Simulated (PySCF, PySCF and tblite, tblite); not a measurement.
# C9H13+: a path driven as a shift of bonds, and NMR exchange

Aim: the barrier and rate of a shift of bonds in C9H13+ (`CC1=C[CH+]C=CC1(C)C`), and what it does to NMR lines.

Programs: PySCF 2.14.0 with density-fitted response routines of our own, and tblite 0.8.0. All values are computed, except where a source is named. Atoms count from 0 throughout.

### 1 The molecule as given

22 atoms, charge 1, multiplicity 1; geometry from: force field or distance geometry start.

Bonds of the start (Å): C0–C1 1.49, C0–H10 1.10, C0–H11 1.10, C0–H9 1.09, C1–C2 1.35, C1–C6 1.55, C2–C3 1.43, C2–H12 1.09, C3–C4 1.45, C3–H13 1.08, C4–C5 1.34, C4–H14 1.08, C5–C6 1.53, C5–H15 1.10, C6–C7 1.53, C6–C8 1.54, C7–H16 1.10, C7–H17 1.10, C7–H18 1.10, C8–H19 1.10, C8–H20 1.11, C8–H21 1.09.

### 2 GFN2-xTB relaxation, start minimum

What the job is given:

```
{"job": {"xc": "GFN2-xTB", "basis": "xTB", "kind": "relax"}, "charge": 1, "multiplicity": 1}
C     -1.774700     1.170600    -0.706500
C     -0.360600     0.721900    -0.562700
C      0.632000     1.335100    -1.238300
C      1.990500     0.919000    -1.112300
C      2.379400    -0.175500    -0.238400
C      1.430600    -0.817200     0.452900
C     -0.056000    -0.461400     0.398200
C     -0.798500    -1.723000    -0.060100
C     -0.487000    -0.115900     1.838100
H     -1.874900     2.011800    -1.400000
H     -2.415200     0.365400    -1.095300
H     -2.194700     1.507000     0.253500
H      0.415800     2.169100    -1.902600
H      2.762000     1.428700    -1.672500
H      3.424200    -0.440300    -0.182200
H      1.730100    -1.636300     1.116300
H     -0.554300    -1.977200    -1.098900
H     -1.892800    -1.608100    -0.003800
H     -0.551500    -2.592800     0.562400
H     -0.009700     0.813300     2.190900
H     -1.579900     0.030500     1.915300
H     -0.225200    -0.905300     2.544900
```

Launch:

```
$ OMP_NUM_THREADS=1 python ens_run.py task.json out
```

This one command runs the whole study; its stages follow in the order run.

Log:

```text
step      E/eV     max force
  0    -691.83699    2.566
  1    -691.98768    1.365
  2    -692.03357    0.484
  3    -692.06037    0.403
  4    -692.08557    0.421
  5    -692.09618    0.225
  6    -692.10064    0.169
  7    -692.10467    0.164
  8    -692.10743    0.189
  9    -692.10887    0.099
 10    -692.10965    0.062
 11    -692.11015    0.058
 12    -692.11045    0.041
 13    -692.11062    0.027
 14    -692.11075    0.026
 15    -692.11091    0.035
 16    -692.11110    0.034
 17    -692.11130    0.030
 18    -692.11146    0.027
 19    -692.11156    0.023
 20    -692.11164    0.022
 21    -692.11171    0.020
 22    -692.11175    0.012
 23    -692.11178    0.011
 24    -692.11179    0.007
 25    -692.11180    0.005
 26    -692.11181    0.005
 27    -692.11181    0.004
 28    -692.11181    0.003
 29    -692.03791    1.245
 30    -692.09711    0.530
 31    -692.10926    0.350
 32    -692.11291    0.203
 33    -692.11406    0.095
 34    -692.11441    0.037
 35    -692.11453    0.024
 36    -692.11460    0.027
 37    -692.11467    0.026
 38    -692.11473    0.017
 39    -692.11477    0.013
 40    -692.11479    0.009
 41    -692.11481    0.010
 42    -692.11483    0.012
 43    -692.11486    0.015
 44    -692.11489    0.012
 45    -692.11492    0.012
 46    -692.11495    0.014
 47    -692.11498    0.015
 48    -692.11502    0.016
 49    -692.11506    0.015
 50    -692.11510    0.014
 51    -692.11514    0.015
 52    -692.11519    0.016
 53    -692.11526    0.022
 54    -692.11535    0.025
 55    -692.11549    0.038
 56    -692.11568    0.044
 57    -692.11592    0.041
 58    -692.11620    0.046
 59    -692.11654    0.052
 60    -692.11702    0.064
 61    -692.11771    0.092
 62    -692.11848    0.088
 63    -692.11909    0.064
 64    -692.11911    0.095
 65    -692.11975    0.049
 66    -692.12002    0.035
 67    -692.12058    0.052
 68    -692.12090    0.052
 69    -692.12119    0.042
 70    -692.12141    0.031
 71    -692.12165    0.030
 72    -692.12184    0.027
 73    -692.12196    0.022
 74    -692.12202    0.023
 75    -692.12209    0.020
 76    -692.12215    0.018
 77    -692.12228    0.022
 78    -692.12233    0.021
 79    -692.12238    0.013
 80    -692.12241    0.009
 81    -692.12244    0.010
 82    -692.12245    0.008
 83    -692.12246    0.007
 84    -692.12247    0.007
 85    -692.12248    0.007
 86    -692.12249    0.008
 87    -692.12251    0.008
 88    -692.12252    0.008
 89    -692.12254    0.009
 90    -692.12255    0.011
 91    -692.12257    0.012
 92    -692.12259    0.013
 93    -692.12263    0.014
 94    -692.12266    0.013
 95    -692.12269    0.011
 96    -692.12271    0.009
 97    -692.12272    0.009
 98    -692.12273    0.008
 99    -692.12274    0.006
100    -692.12275    0.006
101    -692.12275    0.005
102    -692.12276    0.005
103    -692.12276    0.005
104    -692.12277    0.006
105    -692.12278    0.005
106    -692.12278    0.007
107    -692.12279    0.007
108    -692.12280    0.005
109    -692.12280    0.005
110    -692.12281    0.006
111    -692.12282    0.008
112    -692.12283    0.006
113    -692.12283    0.004
114    -692.12283    0.003
115    -692.12283    0.004
116    -692.12284    0.004
117    -692.12284    0.003
118    -692.12284    0.003
```

The energy fell by 0.286 eV, and the atoms moved 0.26 Å (root mean square).

### 3 Relaxed scan, to the middle

What the job is given:

```
{"job": {"xc": "GFN2-xTB", "basis": "xTB", "coordinate": [["d", [7, 6], 1], ["d", [7, 5], -1]], "kind": "drive"}, "charge": 1, "multiplicity": 1}
C     -1.766027     1.035281    -0.808346
C     -0.366924     0.662839    -0.553372
C      0.661270     1.387275    -1.131101
C      1.986939     1.006853    -0.991672
C      2.343935    -0.133906    -0.252682
C      1.374917    -0.867263     0.355270
C     -0.053359    -0.493033     0.323675
C     -0.939263    -1.721294     0.036809
C     -0.343921    -0.029521     1.794874
H     -1.850082     2.060285    -1.160629
H     -2.163182     0.385187    -1.594179
H     -2.405592     0.891041     0.059999
H      0.422398     2.253336    -1.731300
H      2.760119     1.588333    -1.473399
H      3.381744    -0.421385    -0.184101
H      1.631008    -1.745764     0.930153
H     -0.792112    -2.053764    -0.987751
H     -1.988478    -1.489475     0.187086
H     -0.671273    -2.535228     0.704342
H      0.249390     0.844487     2.050660
H     -1.397757     0.211565     1.896900
H     -0.101838    -0.835825     2.480666
```

Log:

```text
point  coordinate     E/eV
  0     -0.801     -692.09752
  1     -0.658     -692.04957
  2     -0.516     -691.97558
  3     -0.368     -691.83270
  4     -0.188     -691.68165
  5      0.005     -691.63363
```

The highest point is number 5, 10.7 kcal/mol above the first.

### 4 Relaxed scan, from the middle, back

What the job is given:

```
{"job": {"xc": "GFN2-xTB", "basis": "xTB", "coordinate": [["d", [7, 6], 1], ["d", [7, 5], -1]], "kind": "drive"}, "charge": 1, "multiplicity": 1}
C     -1.718299     1.537542    -0.424715
C     -0.407602     0.835050    -0.442486
C      0.546735     1.122052    -1.381938
C      1.835984     0.548323    -1.349027
C      2.178033    -0.344618    -0.377300
C      1.197269    -0.757118     0.567983
C     -0.115390    -0.152589     0.573229
C     -0.050596    -1.746939    -0.189803
C     -0.936712    -0.184865     1.825914
H     -1.806890     2.210327    -1.271410
H     -2.541696     0.825886    -0.463548
H     -1.831975     2.120862     0.487388
H      0.336750     1.865158    -2.136622
H      2.567175     0.867807    -2.075009
H      3.179961    -0.734193    -0.296042
H      1.535287    -1.265388     1.461619
H      0.070456    -1.625889    -1.262498
H     -1.105125    -1.907256     0.045824
H      0.432280    -2.668653     0.144442
H     -0.749297     0.736872     2.376248
H     -2.004320    -0.236419     1.626480
H     -0.654000    -1.015060     2.467930
```

Log:

```text
point  coordinate     E/eV
  0     -0.132     -691.65213
  1     -0.275     -691.74587
  2     -0.402     -691.86809
  3     -0.513     -691.97252
  4     -0.620     -692.05610
  5     -0.721     -692.10162
  6     -0.826     -692.12232
  7     -0.921     -692.09870
```

### 5 Relaxed scan, from the middle, on

job is that of step 4.

Log:

```text
point  coordinate     E/eV
  0      0.155     -691.69006
  1      0.294     -691.81205
  2      0.419     -691.95994
  3      0.529     -692.08679
  4      0.636     -692.19280
  5      0.739     -692.26796
  6      0.844     -692.31656
  7      0.947     -692.33428
```

### 6 Nudged elastic band, leg 1

What the job is given:

```
{"job": {"xc": "GFN2-xTB", "basis": "xTB", "kind": "neb"}, "charge": 1, "multiplicity": 1}
C     -1.721712     1.251832    -0.578480
C     -0.355003     0.715420    -0.504559
C      0.640972     1.232460    -1.314572
C      1.958560     0.815516    -1.204034
C      2.339914    -0.152800    -0.259831
C      1.397329    -0.708491     0.546026
C     -0.039809    -0.385610     0.440137
C     -0.659463    -1.690615    -0.174617
C     -0.666115    -0.181778     1.832960
H     -1.881231     1.819155    -1.491771
H     -2.480861     0.476518    -0.491482
H     -1.880370     1.930465     0.265162
H      0.390908     2.002448    -2.030081
H      2.710415     1.255544    -1.843641
H      3.377690    -0.436613    -0.176400
H      1.671825    -1.455084     1.277507
H     -0.259374    -1.880104    -1.167250
H     -1.738107    -1.582562    -0.238257
H     -0.429876    -2.535363     0.467806
H     -0.289277     0.735409     2.278691
H     -1.747899    -0.127387     1.770340
H     -0.404075    -1.012141     2.482357
```

Log:

```text
image   E - E0 / eV
  0       0.0000
  1       0.0691
  2       0.5207
  3       0.0116
  4      -0.1441
  5      -0.2000
  6      -0.2133
```

The run did not converge, so its numbers are no properties of the molecule.

### 7 Saddle search, leg 1

What the job is given:

```
{"job": {"xc": "GFN2-xTB", "basis": "xTB", "kind": "saddle"}, "charge": 1, "multiplicity": 1}
C     -1.716391     1.536137    -0.420472
C     -0.405694     0.833646    -0.438243
C      0.548643     1.120647    -1.377696
C      1.837892     0.546919    -1.344784
C      2.179940    -0.346022    -0.373057
C      1.199177    -0.758522     0.572226
C     -0.113482    -0.153993     0.577472
C     -0.048688    -1.748343    -0.185561
C     -0.934804    -0.186269     1.830157
H     -1.804982     2.208923    -1.267167
H     -2.539788     0.824482    -0.459305
H     -1.830067     2.119458     0.491630
H      0.338658     1.863754    -2.132380
H      2.569083     0.866402    -2.070767
H      3.181868    -0.735597    -0.291799
H      1.537195    -1.266792     1.465862
H      0.072363    -1.627294    -1.258255
H     -1.103217    -1.908661     0.050067
H      0.434188    -2.670057     0.148685
H     -0.747389     0.735468     2.380491
H     -2.002412    -0.237823     1.630723
H     -0.652093    -1.016465     2.472172
```

Log:

```text
step      E/eV     max force
  0    -691.63363   0.1028
  1    -691.63272   0.0070
  2    -691.63272   0.0000
lowest wavenumbers (cm-1): -392.9 127.6 166.9 212.5 235.7 247.2
```

Point group C1; 1 imaginary mode, 393i cm⁻¹, carried by C7, C5, C6. Steps downhill from it reached both ends.

### 8 Shieldings, start: PBE/pcSseg-1

What the job is given:

```
{"job": {"kind": "nmr", "xc": "PBE", "basis": "pcSseg-1", "pop": false}, "charge": 1, "multiplicity": 1}
C     -1.721712     1.251832    -0.578480
C     -0.355003     0.715420    -0.504559
C      0.640972     1.232460    -1.314572
C      1.958560     0.815516    -1.204034
C      2.339914    -0.152800    -0.259831
C      1.397329    -0.708491     0.546026
C     -0.039809    -0.385610     0.440137
C     -0.659463    -1.690615    -0.174617
C     -0.666115    -0.181778     1.832960
H     -1.881231     1.819155    -1.491771
H     -2.480861     0.476518    -0.491482
H     -1.880370     1.930465     0.265162
H      0.390908     2.002448    -2.030081
H      2.710415     1.255544    -1.843641
H      3.377690    -0.436613    -0.176400
H      1.671825    -1.455084     1.277507
H     -0.259374    -1.880104    -1.167250
H     -1.738107    -1.582562    -0.238257
H     -0.429876    -2.535363     0.467806
H     -0.289277     0.735409     2.278691
H     -1.747899    -0.127387     1.770340
H     -0.404075    -1.012141     2.482357
```

Log:

```text
coarse grid: 17840 points
cycle   1  E = -349.8245380129  dE =  1.100e+00  |g| = 5.601e-01  |ddm| = 4.355e+00
cycle   2  E = -349.7358350639  dE =  8.870e-02  |g| = 8.045e-01  |ddm| = 1.169e+00
cycle   3  E = -349.8991654776  dE = -1.633e-01  |g| = 1.422e-01  |ddm| = 7.072e-01
cycle   4  E = -349.9028059661  dE = -3.640e-03  |g| = 8.256e-02  |ddm| = 2.148e-01
cycle   5  E = -349.9046711766  dE = -1.865e-03  |g| = 2.739e-02  |ddm| = 1.060e-01
cycle   6  E = -349.9048827119  dE = -2.115e-04  |g| = 4.745e-03  |ddm| = 3.420e-02
cycle   7  E = -349.9048876950  dE = -4.983e-06  |g| = 2.216e-03  |ddm| = 6.039e-03
final grid: 170712 points
cycle   8  E = -349.9811023096  dE = -9.725e-05  |g| = 1.654e-02  |ddm| = 1.012e-01
cycle   9  E = -349.9810117022  dE =  9.061e-05  |g| = 2.447e-02  |ddm| = 4.111e-02
cycle  10  E = -349.9811643276  dE = -1.526e-04  |g| = 6.279e-03  |ddm| = 2.699e-02
cycle  11  E = -349.9811755132  dE = -1.119e-05  |g| = 1.070e-03  |ddm| = 6.498e-03
cycle  12  E = -349.9811757933  dE = -2.800e-07  |g| = 3.940e-04  |ddm| = 1.894e-03
cycle  13  E = -349.9811758296  dE = -3.635e-08  |g| = 1.004e-04  |ddm| = 4.276e-04
cycle  14  E = -349.9811758306  dE = -9.261e-10  |g| = 8.382e-05  |ddm| = 1.803e-04
cycle  15  E = -349.9811758327  dE = -2.102e-09  |g| = 1.210e-05  |ddm| = 9.097e-05
cycle  16  E = -349.9811758327  dE = -3.831e-11  |g| = 2.947e-06  |ddm| = 1.310e-05
converged SCF energy = -349.9811758327

GIAO shielding tensors (ppm)
atom      isotropic    diamagn.    paramagn.     s11        s22        s33       span
  0 C      148.688     248.160     -99.472    127.462    151.195    167.406     39.944
  1 C      -47.436     263.936    -311.372   -177.623   -122.334    157.649    335.272
  2 C       42.475     251.142    -208.667    -56.077     30.633    152.870    208.947
  3 C       12.984     255.467    -242.483    -89.216    -38.720    166.888    256.103
  4 C       46.717     253.663    -206.945    -55.719     25.908    169.964    225.683
  5 C      -20.299     257.253    -277.552   -163.083    -44.696    146.883    309.966
  6 C      115.694     249.537    -133.844     65.919    115.605    165.556     99.637
  7 C      148.555     247.994     -99.438    117.550    132.919    195.197     77.647
  8 C      157.279     246.332     -89.053    133.985    153.303    184.549     50.563
  9 H       28.293      28.828      -0.535     23.786     27.204     33.889     10.103
 10 H       28.325      30.343      -2.019     23.733     29.293     31.948      8.215
 11 H       28.380      28.360       0.020     23.913     27.469     33.758      9.844
 12 H       23.456      31.926      -8.471     20.624     22.113     27.630      7.007
 13 H       22.769      28.906      -6.136     20.758     21.595     25.955      5.196
 14 H       23.487      29.490      -6.003     20.961     23.234     26.266      5.305
 15 H       22.346      32.884     -10.538     16.600     21.790     28.647     12.047
 16 H       31.248      30.863       0.384     25.804     28.066     39.873     14.068
 17 H       29.385      31.253      -1.868     25.731     28.470     33.954      8.223
 18 H       29.012      30.523      -1.511     25.270     26.920     34.848      9.578
 19 H       30.440      30.535      -0.094     25.978     26.715     38.628     12.650
 20 H       29.320      30.928      -1.609     25.032     29.159     33.768      8.737
 21 H       29.481      30.261      -0.779     25.324     27.501     35.619     10.295
```

It took 65 s on 1 thread of Arm Neoverse V1, shared host; peak memory 0.83 GiB.

This run: HOMO -11.46 eV, LUMO -8.75 eV.

### 9 Shieldings, saddle of leg 1: PBE/pcSseg-1

What the job is given:

```
{"job": {"kind": "nmr", "xc": "PBE", "basis": "pcSseg-1", "pop": false}, "charge": 1, "multiplicity": 1}
C     -1.714004     1.534775    -0.419589
C     -0.403200     0.832687    -0.439576
C      0.550417     1.117476    -1.380356
C      1.840217     0.546949    -1.345309
C      2.183452    -0.345854    -0.372257
C      1.207003    -0.752435     0.575034
C     -0.110223    -0.157901     0.575866
C     -0.063300    -1.740097    -0.184237
C     -0.932541    -0.189996     1.829036
H     -1.804702     2.204053    -1.269450
H     -2.538111     0.822406    -0.449073
H     -1.823055     2.122163     0.491312
H      0.337581     1.857555    -2.136701
H      2.572030     0.871312    -2.068354
H      3.185943    -0.733653    -0.292362
H      1.542960    -1.268047     1.465281
H      0.065803    -1.621533    -1.255894
H     -1.119085    -1.906415     0.043129
H      0.424753    -2.654620     0.159358
H     -0.760088     0.735588     2.377792
H     -1.997774    -0.258069     1.622705
H     -0.644077    -1.016343     2.473643
```

Log:

```text
coarse grid: 17840 points
cycle   1  E = -349.7998411439  dE =  1.193e+00  |g| = 5.614e-01  |ddm| = 4.412e+00
cycle   2  E = -349.6762189679  dE =  1.236e-01  |g| = 8.621e-01  |ddm| = 1.669e+00
cycle   3  E = -349.8629797048  dE = -1.868e-01  |g| = 2.524e-01  |ddm| = 1.228e+00
cycle   4  E = -349.8807414323  dE = -1.776e-02  |g| = 6.222e-02  |ddm| = 3.452e-01
cycle   5  E = -349.8816266029  dE = -8.852e-04  |g| = 2.444e-02  |ddm| = 8.754e-02
cycle   6  E = -349.8817589122  dE = -1.323e-04  |g| = 7.902e-03  |ddm| = 2.940e-02
cycle   7  E = -349.8817698833  dE = -1.097e-05  |g| = 4.159e-03  |ddm| = 1.156e-02
cycle   8  E = -349.8817748217  dE = -4.938e-06  |g| = 6.594e-04  |ddm| = 4.967e-03
final grid: 170712 points
cycle   9  E = -349.9563738579  dE = -7.348e-05  |g| = 1.650e-02  |ddm| = 8.786e-02
cycle  10  E = -349.9562951827  dE =  7.868e-05  |g| = 2.374e-02  |ddm| = 4.665e-02
cycle  11  E = -349.9564413413  dE = -1.462e-04  |g| = 4.340e-03  |ddm| = 3.299e-02
cycle  12  E = -349.9564463623  dE = -5.021e-06  |g| = 1.060e-03  |ddm| = 5.787e-03
cycle  13  E = -349.9564466620  dE = -2.997e-07  |g| = 2.747e-04  |ddm| = 1.401e-03
cycle  14  E = -349.9564466799  dE = -1.790e-08  |g| = 5.267e-05  |ddm| = 3.307e-04
cycle  15  E = -349.9564466802  dE = -3.089e-10  |g| = 3.912e-05  |ddm| = 1.068e-04
cycle  16  E = -349.9564466806  dE = -4.286e-10  |g| = 1.017e-05  |ddm| = 5.299e-05
converged SCF energy = -349.9564466806

GIAO shielding tensors (ppm)
atom      isotropic    diamagn.    paramagn.     s11        s22        s33       span
  0 C      155.093     247.670     -92.577    141.994    147.666    175.619     33.626
  1 C       17.440     258.843    -241.403    -77.323    -29.136    158.779    236.102
  2 C       38.739     251.565    -212.826    -65.351     26.941    154.627    219.978
  3 C       33.344     254.149    -220.805    -80.998      9.001    172.030    253.027
  4 C       43.661     252.725    -209.064    -57.521     20.593    167.912    225.434
  5 C       67.160     255.793    -188.633     -9.140     62.492    148.127    157.266
  6 C       69.923     263.771    -193.848      7.788     45.004    156.977    149.188
  7 C      151.625     251.411     -99.786     83.143    131.283    240.448    157.306
  8 C      157.512     244.687     -87.175    145.602    149.629    177.305     31.704
  9 H       28.624      28.544       0.080     23.686     27.524     34.663     10.976
 10 H       28.801      29.658      -0.857     24.268     28.274     33.861      9.593
 11 H       28.643      28.679      -0.036     24.073     27.817     34.039      9.966
 12 H       23.545      32.028      -8.483     20.162     22.593     27.879      7.717
 13 H       23.337      29.097      -5.760     20.516     23.192     26.302      5.785
 14 H       23.608      29.971      -6.363     20.393     23.642     26.787      6.394
 15 H       24.710      34.014      -9.304     21.076     24.975     28.080      7.005
 16 H       33.362      31.217       2.145     26.094     29.690     44.302     18.207
 17 H       27.795      31.167      -3.371     22.712     27.235     33.438     10.726
 18 H       26.995      28.552      -1.557     21.619     25.224     34.142     12.523
 19 H       29.253      29.081       0.172     24.969     26.288     36.503     11.533
 20 H       28.841      29.792      -0.951     24.412     28.294     33.817      9.405
 21 H       29.864      29.681       0.184     24.853     28.905     35.835     10.982
```

Run time: 75 s. Hardware: 1 thread of Arm Neoverse V1, shared host; peak memory 0.77 GiB.

Key values: HOMO -10.84 eV, LUMO -7.09 eV.

The fields below are evaluated on a grid from the run's orbitals.

Frontier orbitals at PBE/pcSseg-1, with the share of their density that lies nearest to each atom:

| orbital | energy (eV) | lies on |
| --- | --- | --- |
| HOMO | -10.84 | C1, C4 about 23 % each; C2 12 % |
| LUMO | -7.09 | C1 23 %; C3, C4 about 16 % each; C7 10 % |

ELF in a plane through or near 9 of the atoms.

Ten even steps from '0' (0.00) to '9' (1.00):
```
0000000000000000000000000000
0000000000000000000000000000
0000000000000000000000000000
0000000000000005630000000000
0000000001210079993000000000
0000000017981079993000000000
0000000029996038975652000000
0000010006985246238986000000
0001899736386849757752000000
0003999944967615310000000000
0001798822510488312542000000
0000001278632553758999400000
0000015771385885657998300000
0000189998565541145431000000
0000089995038960057510000000
0000038971038970047510000000
0000000000016740000000000000
0000000000000000000000000000
0000000000000000000000000000
0000000000000000000000000000
```
The map spans 11.6 Å across and 10.9 Å up, centred on the molecule. Atoms in the plane (x, y in Å): C3 (-1.9, -1.4), C4 (-2.2, -0.1), C5 (-1.2, 0.9), C6 (0.2, 0.5), C8 (1.3, 1.4), H11 (2.5, -1.1), H13 (-2.6, -2.1), H14 (-3.2, 0.2), H21 (1.0, 2.5).

log10 of the density (e/Å³) in the same plane.

Ten even steps from '0' (-4.0) to '9' (1.4):
```
0000000000000000000000000000
0000000000000000000000000000
0000000000000011110000000000
0000000001111223332110000000
0000000123333345554321000000
0000001234554456765432100000
0000112345666557776543210000
0001234456777667887654310000
0012456667897777776654210000
0013567778777777655443210000
0013456788766677655554320000
0002345677766677767765421000
0001345678777776677765421000
0001346777777765566654321000
0001245665566654455543210000
0000134444455554344432100000
0000012222234443222221000000
0000000000112221100000000000
0000000000000000000000000000
0000000000000000000000000000
```
The map spans 11.6 Å across and 10.9 Å up, centred on the molecule. Atoms in the plane (x, y in Å): C3 (-1.9, -1.4), C4 (-2.2, -0.1), C5 (-1.2, 0.9), C6 (0.2, 0.5), C8 (1.3, 1.4), H11 (2.5, -1.1), H13 (-2.6, -2.1), H14 (-3.2, 0.2), H21 (1.0, 2.5).

On the surface of density 0.002 e/bohr³ the electrostatic potential runs from 3.62 to 5.31 V.

(Continued in part 2 of 2.)
